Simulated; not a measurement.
**Rh3C: a trial structure relaxed**

Aim: relax Rh3C from this start, BiF3 (D0_3) type (Fm-3m, No. 225), and see where it ends.

Computed with an electronic-structure code (DFT PBE, scalar-relativistic, plane waves, PAW, unless a step's input says otherwise).

### 1 The structure to begin with

The structure is cubic, space group Fm-3m (No. 225). The conventional cell has a = 5.949 Å, b = 5.949 Å, c = 5.949 Å, α = 90.00°, β = 90.00°, γ = 90.00°. Rh (site symmetry m-3m) is surrounded by 8 Rh at 2.58 Å. Rh (site symmetry -43m) has 4 Rh at 2.58 Å and 4 C at 2.58 Å as nearest neighbours. Around C (site symmetry m-3m) lie 8 Rh at 2.58 Å.

Structure file:

```cif
data_structure
_symmetry_space_group_name_H-M 'P 1'
_symmetry_Int_Tables_number 1
_cell_length_a 4.2064
_cell_length_b 4.2064
_cell_length_c 4.2064
_cell_angle_alpha 60.000
_cell_angle_beta 60.000
_cell_angle_gamma 60.000
_cell_volume 52.63
loop_
_atom_site_label
_atom_site_type_symbol
_atom_site_fract_x
_atom_site_fract_y
_atom_site_fract_z
_atom_site_occupancy
Rh1 Rh 0.50000 0.50000 0.50000 1
Rh2 Rh 0.25000 0.25000 0.25000 1
Rh3 Rh 0.75000 0.75000 0.75000 1
C1 C 0.00000 0.00000 0.00000 1
```

This is candidate A: BiF3 (D0_3) type (Fm-3m, No. 225).

### 2 A first look at the start (candidate A)

The input, input.yaml:

```yaml
crystal:
  lattice:
    - [0.0, 2.9743844901, 2.9743844901]
    - [2.9743844901, 0.0, 2.9743844901]
    - [2.9743844901, 2.9743844901, 0.0]
  atoms:
    - { symbol: Rh, position: [0.5, 0.5, 0.5] }
    - { symbol: Rh, position: [0.25, 0.25, 0.25] }
    - { symbol: Rh, position: [0.75, 0.75, 0.75] }
    - { symbol: C, position: [0.0, 0.0, 0.0] }
basis:
  ecutwfc: 420
kpoints:
  mp_grid: { grid: [6, 6, 6] }
hamiltonian:
  xc: pbe
scf:
  occupations: { method: gaussian, width: 0.1 }
  lower_state_search: "off"
output:
  forces: true
  stress: true
  eigenvalues: true
```

Started as:

```sh
> dft run input.yaml --threads 1 --pin off --max-ram 2560MiB --backend cpu --events-out ev --progress --plain --runs-dir out
```

Output, shortened:

```text
Warning: RAYON_NUM_THREADS=1 ignored (pool sized by the plan → 1); use --threads N
[...]
Pseudopotentials: kind: paw
Pseudopotential: Rh, paw, valence charge 17, recommended cutoff 420 eV (normal), Rh.paw
Pseudopotential: C, paw, valence charge 4, recommended cutoff 420 eV (normal), C.paw
Functional definition: PBE
[...]
Crystal: 4 atoms, lattice volume = 52.629 Å³
Basis set: ecut = 420 eV, 965 PW (Γ), exchange–correlation on 60×60×60 points (8 copies of the dense FFT grid, shifted against one another)
Bands: 33, of which v1, the nominal top of the filled ones, is band 28 counted from 1 (27 counted from 0)
Symmetry: 48 space group operations
Space group: Fm-3m (ITA 225), of the structure as read, at distance tolerance 3.7e-5 Å
k-points: 16 of 216
[...]
SCF iter   1: F=—  HF=-19454.626612 eV  |F-HF|=—  |Δ(HF+E_count)|=         —  Δρ=1.46e-2  dr2=1.49e-1  ethr=1.77e-3  ⟨swp⟩=5.4  Hψ=1801  notcnv=0
[...]
SCF iter   6: F=-19454.615466 eV  HF=-19454.615466 eV  |F-HF|=1.18e-8  |Δ(HF+E_count)|=   1.85e-8  Δρ=1.02e-5  dr2=4.27e-8  ethr=1.82e-10  ⟨swp⟩=5.3  Hψ=1943  notcnv=0
[...]
SCF converged after 6 iterations
Free energy (F): -19454.615466 eV
[...]
E sigma→0 (E₀):  -19454.600978 eV
Entropy (-TS):   -0.028976 eV (-7.244 meV/atom)
Fermi energy:    18.596399 eV
[...]
--- Forces (eV/Å), atoms counted from 1 ---
  atom   1  Rh     0.00000000    -0.00000000    -0.00000000
  atom   2  Rh     0.00000000     0.00000000     0.00000000
  atom   3  Rh    -0.00000000     0.00000000     0.00000000
  atom   4  C     -0.00000000     0.00000000     0.00000000
[...]
--- Stress (GPa, compression-positive) ---
       -8.184793      -0.000000       0.000000
        0.000000      -8.184793      -0.000000
        0.000000      -0.000000      -8.184793
  P = ⅓ Tr σ = -8.1848 GPa (-81.848 kbar)
--- Band table (eV; the first three rows and the last of 16) ---
[...]
```

It took 0.89 s on 1 thread of Intel Xeon 6975P-C (Granite Rapids), shared host; peak memory 0.36 GiB.

Read-out: pressure -8.2 GPa, largest force 0.00 eV/Å, gap on this mesh none (metal). With stress or forces this large, a rough relaxation on a coarse mesh goes ahead of the careful one.

### 3 Coarse relaxation (candidate A)

Edit input.yaml of step 2 so:

```diff
@@ -23 +23,6 @@
   eigenvalues: true
+relax:
+  adjacent_minimum: "off"
+  f_tol: 0.04
+  max_steps: 70
+  cell: { stress_tol: 0.4 }
```

Started as:

```sh
> dft run input.yaml --threads 1 --pin off --max-ram 2560MiB --backend cpu --events-out ev --progress --plain --runs-dir out
```

Output:

```text
Warning: RAYON_NUM_THREADS=1 ignored (pool sized by the plan → 1); use --threads N
Engine: dft, x86_64-unknown-linux-gnu
[... 4 set-up lines as earlier in the session ...]
  parameter kappa = 0.804
  parameter beta = 0.06672455060314922
  exchange = pbe_x(kappa = kappa, mu = beta*pi^2/3)
  correlation = pbe_c(beta = beta)
Crystal: 4 atoms, lattice volume = 52.629 Å³
Basis set: ecut = 420 eV, 965 PW (Γ), exchange–correlation on 60×60×60 points (8 copies of the dense FFT grid, shifted against one another)
Bands: 33, of which v1, the nominal top of the filled ones, is band 28 counted from 1 (27 counted from 0)
[... 2 set-up lines as earlier in the session ...]
k-points: 16 of 216
Non-local potential: Rh, projectors of the file, l = 0: 3, l = 1: 2, l = 2: 2, l = 3: 1
Non-local potential: C, projectors of the file, l = 0: 2, l = 1: 2, l = 2: 1
PAW form: soft (Blöchl's): semilocal exchange-correlation on the pseudo side does not see the compensation charge
PAW one-centre angular grid: Rh, 590 points (default); XC on 64 Gauss nodes
PAW one-centre angular grid: C, 110 points (default); XC on 64 Gauss nodes
Initial density: superposition of atomic densities (neutral atoms: chi_scale 0, normalization atom), corrected by the library's trained network
Initial wavefunctions: pseudopotential atomic-orbital guess
Functional: x = pbe(κ = 0.804, μ = 0.2195149727645171), c = pbe(β = 0.06672455060314922)
SCF iter   1: F=—  HF=-19454.626612 eV  |F-HF|=—  |Δ(HF+E_count)|=         —  Δρ=1.46e-2  dr2=1.49e-1  ethr=1.77e-3  ⟨swp⟩=5.4  Hψ=1801  notcnv=0
preconditioner: auto → Kerker (q_TF=auto, 2.748 Å⁻¹)  [metal: Δε(μ)=0.020 eV  Ē_g=5.472 eV  σ=0.100 eV  W_gap=0.11  n_scr=14 (ndim 8)  ℏωp=28.5 eV  f_vac=0.000  D(μ)=6.31/eV (n_scr^D=88)]
SCF iter   2: F=—  HF=-19454.618702 eV  |F-HF|=—  |Δ(HF+E_count)|=   7.91e-3  Δρ=7.44e-3  dr2=3.54e-2  ethr=2.71e-4  ⟨swp⟩=1.0  Hψ=656  notcnv=0
SCF iter   3: F=—  HF=-19454.615483 eV  |F-HF|=—  |Δ(HF+E_count)|=   3.22e-3  Δρ=9.32e-4  dr2=3.10e-4  ethr=6.44e-5  ⟨swp⟩=1.0  Hψ=525  notcnv=0
SCF iter   4: F=—  HF=-19454.615465 eV  |F-HF|=—  |Δ(HF+E_count)|=   1.83e-5  Δρ=1.82e-4  dr2=2.18e-5  ethr=5.63e-7  ⟨swp⟩=2.6  Hψ=901  notcnv=0
SCF iter   5: F=—  HF=-19454.615466 eV  |F-HF|=—  |Δ(HF+E_count)|=   1.32e-6  Δρ=4.49e-5  dr2=1.08e-6  ethr=3.97e-8  ⟨swp⟩=1.4  Hψ=556  notcnv=0
SCF iter   6: F=-19454.615466 eV  HF=-19454.615466 eV  |F-HF|=1.18e-8  |Δ(HF+E_count)|=   1.85e-8  Δρ=1.02e-5  dr2=4.27e-8  ethr=1.82e-10  ⟨swp⟩=5.3  Hψ=1943  notcnv=0
SCF 1 converged in 6 iterations: F = -19454.615466 eV  dr2 = 4.27e-8
relax step   1: F+E_penalty+E_count = -19454.61546616 eV  Δ(F+E_penalty+E_count) = +0.000e0 eV  max|allowed force component| = 1.503e-17 eV/Å  Δτ_max = 0.0000 Å  P = -8.185 GPa  Ω = 52.629 Å³  (6 SCF iters, dr2 threshold 1.00e-7 eV, accepted)
Crystal: 4 atoms, lattice volume = 49.261 Å³
Basis set: ecut = 420 eV, 941 PW (Γ), exchange–correlation on 60×60×60 points (8 copies of the dense FFT grid, shifted against one another)
Initial density: handed on by an earlier stage of this run
Initial wavefunctions: those handed on with the density
iter 1 solved again at ethr=1.76e-4 eV; its pass at ethr=3.10e-3 eV (dr2=9.70e-2 eV) is discarded
SCF iter   1: F=—  HF=-19454.656722 eV  |F-HF|=—  |Δ(HF+E_count)|=         —  Δρ=1.14e-2  dr2=9.79e-2  ethr=1.76e-4  ⟨swp⟩=1.0  Hψ=2444  notcnv=0
preconditioner: auto → Kerker (q_TF=auto, 2.779 Å⁻¹)  [metal: Δε(μ)=0.021 eV  Ē_g=5.869 eV  σ=0.100 eV  W_gap=0.12  n_scr=14 (ndim 8)  ℏωp=29.5 eV  f_vac=0.000  D(μ)=5.93/eV (n_scr^D=64)]
SCF iter   2: F=—  HF=-19454.648206 eV  |F-HF|=—  |Δ(HF+E_count)|=   8.52e-3  Δρ=5.79e-3  dr2=2.56e-2  ethr=1.76e-4  ⟨swp⟩=1.0  Hψ=528  notcnv=0
SCF iter   3: F=—  HF=-19454.645111 eV  |F-HF|=—  |Δ(HF+E_count)|=   3.10e-3  Δρ=7.08e-4  dr2=2.53e-4  ethr=4.65e-5  ⟨swp⟩=1.2  Hψ=533  notcnv=0
SCF iter   4: F=—  HF=-19454.645121 eV  |F-HF|=—  |Δ(HF+E_count)|=   9.62e-6  Δρ=1.42e-4  dr2=5.96e-6  ethr=4.60e-7  ⟨swp⟩=1.9  Hψ=676  notcnv=0
SCF iter   5: F=—  HF=-19454.645121 eV  |F-HF|=—  |Δ(HF+E_count)|=   5.24e-7  Δρ=3.68e-5  dr2=8.62e-7  ethr=1.08e-8  ⟨swp⟩=2.2  Hψ=925  notcnv=0
SCF iter   6: F=-19454.645121 eV  HF=-19454.645121 eV  |F-HF|=2.58e-8  |Δ(HF+E_count)|=   3.07e-8  Δρ=9.00e-6  dr2=3.90e-8  ethr=7.27e-10  ⟨swp⟩=4.5  Hψ=1696  notcnv=0
SCF 2 converged in 6 iterations: F = -19454.645121 eV  dr2 = 3.90e-8
relax step   2: F+E_penalty+E_count = -19454.64512111 eV  Δ(F+E_penalty+E_count) = -2.965e-2 eV  max|allowed force component| = 2.012e-16 eV/Å  Δτ_max = 0.0000 Å  P = +6.708 GPa  Ω = 49.261 Å³  energy of the carried Pulay correction = +3.763e-3 eV  (6 SCF iters, dr2 threshold 4.00e-7 eV, accepted)
Crystal: 4 atoms, lattice volume = 50.723 Å³
iter 1 solved again at ethr=3.60e-5 eV; its pass at ethr=3.10e-3 eV (dr2=1.98e-2 eV) is discarded
SCF iter   1: F=—  HF=-19454.673411 eV  |F-HF|=—  |Δ(HF+E_count)|=         —  Δρ=5.27e-3  dr2=2.18e-2  ethr=3.60e-5  ⟨swp⟩=1.0  Hψ=2298  notcnv=0
preconditioner: auto → Kerker (q_TF=auto, 2.765 Å⁻¹)  [metal: Δε(μ)=0.075 eV  Ē_g=5.689 eV  σ=0.100 eV  W_gap=0.37  n_scr=14 (ndim 8)  ℏωp=29.0 eV  f_vac=0.000  D(μ)=5.34/eV (n_scr^D=64)]
SCF iter   2: F=—  HF=-19454.671529 eV  |F-HF|=—  |Δ(HF+E_count)|=   1.88e-3  Δρ=2.64e-3  dr2=5.62e-3  ethr=3.60e-5  ⟨swp⟩=1.0  Hψ=528  notcnv=0
SCF iter   3: F=—  HF=-19454.670869 eV  |F-HF|=—  |Δ(HF+E_count)|=   6.60e-4  Δρ=3.15e-4  dr2=3.90e-5  ethr=1.02e-5  ⟨swp⟩=1.2  Hψ=533  notcnv=0
SCF iter   4: F=—  HF=-19454.670875 eV  |F-HF|=—  |Δ(HF+E_count)|=   5.55e-6  Δρ=6.19e-5  dr2=1.32e-6  ethr=7.09e-8  ⟨swp⟩=2.2  Hψ=749  notcnv=0
iter 5 did not close the SCF: its close was put off for the readings that it lacked (scf_convergence_deferred on its scf_iter line)
SCF iter   5: F=-19454.670875 eV  HF=-19454.670875 eV  |F-HF|=1.40e-7  |Δ(HF+E_count)|=   8.53e-8  Δρ=1.68e-5  dr2=1.87e-7  ethr=2.39e-9  ⟨swp⟩=2.2  Hψ=941  notcnv=0
SCF iter   6: F=-19454.670875 eV  HF=-19454.670875 eV  |F-HF|=8.20e-9  |Δ(HF+E_count)|=   4.74e-9  Δρ=4.69e-6  dr2=1.15e-8  ethr=3.41e-10  ⟨swp⟩=2.1  Hψ=1756  notcnv=0
SCF 3 converged in 6 iterations: F = -19454.670875 eV  dr2 = 1.15e-8
relax step   3: F+E_penalty+E_count = -19454.67087493 eV  Δ(F+E_penalty+E_count) = -2.575e-2 eV  max|allowed force component| = 1.307e-16 eV/Å  Δτ_max = 0.0000 Å  P = -0.490 GPa  Ω = 50.723 Å³  energy of the carried Pulay correction = +2.099e-3 eV  (6 SCF iters, dr2 threshold 4.00e-7 eV, accepted)
Crystal: 4 atoms, lattice volume = 50.616 Å³
iter 1 solved again at ethr=2.02e-7 eV; its pass at ethr=3.10e-3 eV (dr2=1.11e-4 eV) is discarded
SCF iter   1: F=—  HF=-19454.671172 eV  |F-HF|=—  |Δ(HF+E_count)|=         —  Δρ=3.78e-4  dr2=1.11e-4  ethr=2.02e-7  ⟨swp⟩=2.2  Hψ=2203  notcnv=0
preconditioner: auto → Kerker (q_TF=auto, 2.766 Å⁻¹)  [metal: Δε(μ)=0.064 eV  Ē_g=5.695 eV  σ=0.100 eV  W_gap=0.32  n_scr=14 (ndim 8)  ℏωp=29.1 eV  f_vac=0.000  D(μ)=5.52/eV (n_scr^D=64)]
SCF iter   2: F=—  HF=-19454.671164 eV  |F-HF|=—  |Δ(HF+E_count)|=   7.51e-6  Δρ=1.89e-4  dr2=2.85e-5  ethr=2.02e-7  ⟨swp⟩=1.0  Hψ=528  notcnv=0
iter 3 did not close the SCF: its close was put off for the readings that it lacked (scf_convergence_deferred on its scf_iter line)
SCF iter   3: F=-19454.671161 eV  HF=-19454.671161 eV  |F-HF|=1.16e-7  |Δ(HF+E_count)|=   3.35e-6  Δρ=2.29e-5  dr2=2.29e-7  ethr=5.18e-8  ⟨swp⟩=1.2  Hψ=533  notcnv=0
iter 4 did not close the SCF: its close was put off for the readings that it lacked (scf_convergence_deferred on its scf_iter line)
SCF iter   4: F=-19454.671161 eV  HF=-19454.671161 eV  |F-HF|=1.08e-9  |Δ(HF+E_count)|=   6.41e-9  Δρ=4.36e-6  dr2=6.62e-9  ethr=4.16e-10  ⟨swp⟩=2.1  Hψ=696  notcnv=0
iter 5 did not close the SCF: its close was put off for the readings that it lacked (scf_convergence_deferred on its scf_iter line)
SCF iter   5: F=-19454.671161 eV  HF=-19454.671161 eV  |F-HF|=5.28e-10  |Δ(HF+E_count)|=  5.75e-10  Δρ=1.10e-6  dr2=7.52e-10  ethr=1.20e-11  ⟨swp⟩=2.4  Hψ=938  notcnv=0
SCF iter   6: F=-19454.671161 eV  HF=-19454.671161 eV  |F-HF|=4.00e-11  |Δ(HF+E_count)|=  7.28e-12  Δρ=3.20e-7  dr2=5.32e-11  ethr=1.37e-12  ⟨swp⟩=1.0  Hψ=1333  notcnv=0
SCF 4 converged in 6 iterations: F = -19454.671161 eV  dr2 = 5.32e-11
relax step   4: F+E_penalty+E_count = -19454.67116071 eV  Δ(F+E_penalty+E_count) = -2.858e-4 eV  max|allowed force component| = 1.376e-16 eV/Å  Δτ_max = 0.0000 Å  P = -0.004 GPa  Ω = 50.616 Å³  energy of the carried Pulay correction = +2.219e-3 eV  (6 SCF iters, dr2 threshold 4.00e-7 eV, accepted)
Initial wavefunctions: pseudopotential atomic-orbital guess (no wavefunctions were taken with the density)
iter 1 solved again at ethr=6.45e-8 eV; its pass at ethr=3.10e-3 eV (dr2=3.55e-5 eV) is discarded
SCF iter   1: F=—  HF=-19454.668943 eV  |F-HF|=—  |Δ(HF+E_count)|=         —  Δρ=1.52e-4  dr2=2.36e-6  ethr=6.45e-8  ⟨swp⟩=3.0  Hψ=3136  notcnv=0
preconditioner: auto → Kerker (q_TF=auto, 2.766 Å⁻¹)  [metal: Δε(μ)=0.065 eV  Ē_g=5.696 eV  σ=0.100 eV  W_gap=0.33  n_scr=14 (ndim 8)  ℏωp=29.1 eV  f_vac=0.000  D(μ)=5.50/eV (n_scr^D=64)]
SCF iter   2: F=—  HF=-19454.668946 eV  |F-HF|=—  |Δ(HF+E_count)|=   2.94e-6  Δρ=7.77e-5  dr2=4.89e-7  ethr=4.29e-9  ⟨swp⟩=2.1  Hψ=902  notcnv=0
SCF iter   3: F=—  HF=-19454.668947 eV  |F-HF|=—  |Δ(HF+E_count)|=   5.87e-7  Δρ=9.20e-6  dr2=9.68e-9  ethr=8.90e-10  ⟨swp⟩=2.0  Hψ=948  notcnv=0
iter 4 did not close the SCF: its close was put off for the readings that it lacked (scf_convergence_deferred on its scf_iter line)
SCF iter   4: F=-19454.668947 eV  HF=-19454.668947 eV  |F-HF|=8.37e-11  |Δ(HF+E_count)|=   1.28e-8  Δρ=8.54e-7  dr2=1.07e-10  ethr=1.76e-11  ⟨swp⟩=2.1  Hψ=759  notcnv=0
iter 5 did not close the SCF: its close was put off for the readings that it lacked (scf_convergence_deferred on its scf_iter line)
SCF iter   5: F=-19454.668947 eV  HF=-19454.668947 eV  |F-HF|=0.00e0  |Δ(HF+E_count)|=  1.46e-10  Δρ=1.47e-7  dr2=8.68e-12  ethr=1.00e-12  ⟨swp⟩=1.1  Hψ=529  notcnv=0
SCF iter   6: F=-19454.668947 eV  HF=-19454.668947 eV  |F-HF|=7.28e-12  |Δ(HF+E_count)|=    0.00e0  Δρ=4.10e-8  dr2=3.84e-13  ethr=1.00e-12  ⟨swp⟩=1.8  Hψ=1163  notcnv=0
SCF 5 converged in 6 iterations: F = -19454.668947 eV  dr2 = 3.84e-13
relax step   5: F+E_penalty+E_count = -19454.66894664 eV  Δ(F+E_penalty+E_count) = +2.214e-3 eV  max|allowed force component| = 1.469e-16 eV/Å  Δτ_max = 0.0000 Å  P = -0.015 GPa  Ω = 50.616 Å³  stress off target by 1.48e-2 GPa  SCF on the basis re-selected at this cell (its energy is not comparable with the rows above)  (6 SCF iters)
basis re-selected at this cell: Δ(F+E_penalty+E_count) = +2.214e-3 eV, ΔP = -0.011 GPa vs the last step (what re-selecting the basis moved, of the pressure what is left beyond the Pulay correction that the steps carried, after the strain that the cell walked since its last selection, with what the two solves' SCF thresholds leave and, on support functions, any second-order correction that the steps lacked; it is no measure of the basis error at this ecutwfc). This SCF's stress stands 1.48e-2 GPa from its target on what of the cell is left free (relax.cell.stress_tol is 4.00e-1 GPa) and its largest allowed force component is 1.47e-16 eV/Å (relax.f_tol is 4.00e-2 eV/Å): within both
SCF converged after 6 iterations
Free energy (F): -19454.668947 eV
Harris-Foulkes:  -19454.668947 eV  (|F-HF|=7.28e-12)
Internal energy: -19454.641446 eV  (E = F + TS)
E sigma→0 (E₀):  -19454.655196 eV
Entropy (-TS):   -0.027501 eV (-6.875 meV/atom)
Fermi energy:    19.586387 eV
--- Per-component energies (eV) ---
  E_band       = -339.622129
  E_kinetic    = 1800.623988
  E_local      = -5393.387503  (includes V_loc(G=0)·N_el)
  E_nonlocal   = 1097.339958
  E_hartree    = 1934.364223
  E_xc         = -710.235814
  E_vxc        = -890.595977  (∫ρ·V_xc dr)
  E_paw        = -10861.267062  (= ΣΔE_a)
  E_vpaw       = -822.333743  (= ΣTr[D̂ρ^β])
  E_aug_tail   = 0.002675  (compensation charges beyond the density's cutoff)
  E_ewald      = -7322.081912
  E_smearing   = -0.027501  (= −TS)
  E_closure    = -0.000000  (closes the sum)
  Σ components = -19454.668947   (vs F -19454.668947, Δ=0.00e0)
--- Forces (eV/Å), atoms counted from 1 ---
  atom   1  Rh     0.00000000    -0.00000000    -0.00000000
  atom   2  Rh    -0.00000000    -0.00000000    -0.00000000
  atom   3  Rh     0.00000000     0.00000000     0.00000000
  atom   4  C      0.00000000     0.00000000    -0.00000000
  max |Σ_I F_I| component: 1.39e-17 eV/Å
--- Stress (GPa, compression-positive) ---
       -0.014774       0.000000       0.000000
        0.000000      -0.014774       0.000000
        0.000000       0.000000      -0.014774
  P = ⅓ Tr σ = -0.0148 GPa (-0.148 kbar)
--- Band table (eV; the first three rows and the last of 16) ---
  k-point 0: bands = ["-59.1831", "-59.1254", "-58.6404", "-27.1171", "-27.1171", "-27.1171", "-27.1106", "-27.1106", "-27.1106", "-26.4938", "-26.4938", "-26.4938", "7.9366", "14.1714", "14.1714", "14.2939", "14.2939", "14.2939", "16.0550", "16.0550", "16.0550", "17.9125", "19.2306", "19.2306", "19.2306", "19.4802", "19.4802", "19.5266", "19.5266", "21.1999", "21.1999", "21.1999", "28.5461"]
  k-point 1: bands = ["-59.1769", "-59.1278", "-58.6445", "-27.1771", "-27.1554", "-27.1554", "-27.0794", "-27.0794", "-27.0372", "-26.5089", "-26.4866", "-26.4866", "8.1722", "13.9463", "13.9631", "13.9631", "14.8402", "14.8402", "16.0182", "16.0182", "16.0861", "18.0821", "18.5739", "18.5739", "18.8241", "19.3963", "19.3963", "19.6314", "19.6314", "21.4900", "21.4900", "21.7896", "26.1376"]
  k-point 2: bands = ["-59.1621", "-59.1346", "-58.6528", "-27.1891", "-27.1891", "-27.1798", "-27.0598", "-27.0598", "-27.0222", "-26.5243", "-26.4723", "-26.4723", "8.6742", "13.6951", "14.0606", "14.0606", "15.2878", "15.2878", "15.4977", "16.2403", "16.2403", "17.6075", "17.6783", "17.6783", "19.2692", "19.2692", "19.3593", "19.3593", "20.2647", "20.9246", "21.9102", "21.9102", "24.7457"]
  k-point 15: bands = ["-59.1464", "-59.1403", "-58.6631", "-27.3103", "-27.2375", "-27.1413", "-27.0800", "-26.9709", "-26.9634", "-26.5538", "-26.4705", "-26.4417", "8.9774", "13.7493", "14.0365", "14.9806", "15.4891", "15.5990", "15.7492", "16.2581", "16.3060", "17.1583", "17.2728", "18.0128", "18.3427", "18.8512", "18.8863", "19.3291", "19.8072", "20.0153", "20.4796", "24.1146", "25.7957"]
--- Relaxed structure (4 steps of the walk, 4 accepted, 1 SCFs on fresh bases) ---
  F+E_penalty+E_count = -19454.66894664 eV   max|allowed force component| = 1.469e-16 eV/Å   (the final SCF, on the basis selected at the relaxed cell)
  cell:  # Å, volume = 50.6161 Å³
    - [6.4010611179446315e-34, 2.9359780989979374, 2.9359780989979374]
    - [2.9359780989979374, 5.127218106481643e-34, 2.9359780989979374]
    - [2.9359780989979374, 2.9359780989979374, 5.35014063454037e-34]
  atoms:
    - { symbol: Rh, position: [0.5, 0.5, 0.5] }
    - { symbol: Rh, position: [0.25, 0.25, 0.25] }
    - { symbol: Rh, position: [0.7500000000000001, 0.7500000000000001, 0.7500000000000001] }
    - { symbol: C, position: [-5.653852080148215e-34, 5.418615638021437e-34, 3.5486132123527454e-34] }
```

It took 4.5 s on 1 thread of Intel Xeon 6975P-C (Granite Rapids), shared host; peak memory 0.38 GiB.

The steps of the relaxation:

| step | energy from step 1 (eV/cell) | largest force component (eV/Å) | pressure (GPa) | volume (Å³) |
| --- | --- | --- | --- | --- |
| 1 | 0.0000 | 0.0000 | -8.18 | 52.63 |
| 2 | -0.0297 | 0.0000 | 6.71 | 49.26 |
| 3 | -0.0554 | 0.0000 | -0.49 | 50.72 |
| 4 | -0.0557 | 0.0000 | 0.00 | 50.62 |
| 5 | -0.0535 | 0.0000 | -0.01 | 50.62 |

Step 1 is the start. Step 5 repeats the geometry before it on a plane-wave basis chosen anew for that cell, so its energy need not be comparable with the rows above.

Lengths and angles in the start's conventional setting:

|  | before | after | change |
| --- | --- | --- | --- |
| a (Å) | 5.949 | 5.872 | -1.3 % |
| b (Å) | 5.949 | 5.872 | -1.3 % |
| c (Å) | 5.949 | 5.872 | -1.3 % |
| volume (Å³/atom) | 13.16 | 12.65 | -3.8 % |
| shortest distance (Å) | 2.576 | 2.543 | -1.3 % |
| space group (0.01 Å) | Fm-3m | Fm-3m | same |

Forces and stress were held to the start's 48 operations: a distortion of lower symmetry was not tested.

(Part 1 of 2 ends here.)
